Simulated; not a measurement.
Consider vertical energies of changing the electron count of CH8GeSSi, SMILES [SiH3]S[CH2][GeH3] (the DFT code, driven from Python).

The script, `ch8gessi_ip.py`:
```python
import dft as az


def energy_of(molecule, charge=0, unpaired=0):
    calc = molecule.calculation().basis(gaussian="cc-pVDZ").functional("cam_b3lyp")
    if charge:
        calc = calc.charge(charge)
    if unpaired:
        calc = calc.spin("collinear", total=unpaired)
    return calc.run().report["free_energy_ev"]

GEOMETRY = """
Si   -0.57070    2.28540    0.42060
S    -1.29080    0.34630   -0.10200
C     0.34750   -0.37320   -0.04300
Ge    0.34350   -2.25930   -0.44910
H    -1.77120    3.23350    0.42800
H     0.02720    2.32250    1.72810
H     0.36890    2.80230   -0.59610
H     1.08180    0.13250   -0.77900
H     0.80910   -0.24080    1.03200
H    -0.31530   -2.44910   -1.84510
H     1.67720   -2.89270   -0.36480
H    -0.63020   -2.96260    0.60430
"""


def main() -> None:
    system = az.Crystal.molecule()
    for line in GEOMETRY.strip().splitlines():
        symbol, *xyz = line.split()
        system = system.atom(symbol, [float(v) for v in xyz])

    parent = energy_of(system, 0, 0)
    cation = energy_of(system, 1, 1)
    print(f"E(N)   = {parent:.5f} eV")
    print(f"E(N-1) = {cation:.5f} eV  (1 unpaired)")
    print(f"vertical ionisation energy {cation - parent:.3f} eV")


if __name__ == "__main__":
    main()
```

What does it cost to change the electron count at this fixed geometry?

At this unrelaxed geometry removing an electron costs 9.13 eV.

What the script printed:

`python ch8gessi_ip.py` gives:
```text
E(N)   = -76400.26746 eV
E(N-1) = -76391.13885 eV  (1 unpaired)
vertical ionisation energy 9.129 eV
```

Reading the output:
- Total energies depend on the basis set; only differences at equal settings carry meaning.
- The geometry is a force-field or estimated start, not a minimum of this method, and the basis set is short of its limit. All parts are taken at fixed geometry, without zero-point energy. At an unrelaxed start these energies can be a whole eV from those at the minimum, and a small affinity can change sign.
- Timing: 15 s on 1 thread of Intel(R) Xeon(R) Processor @ 2.30GHz, on a shared host, peak memory 0.62 GiB.
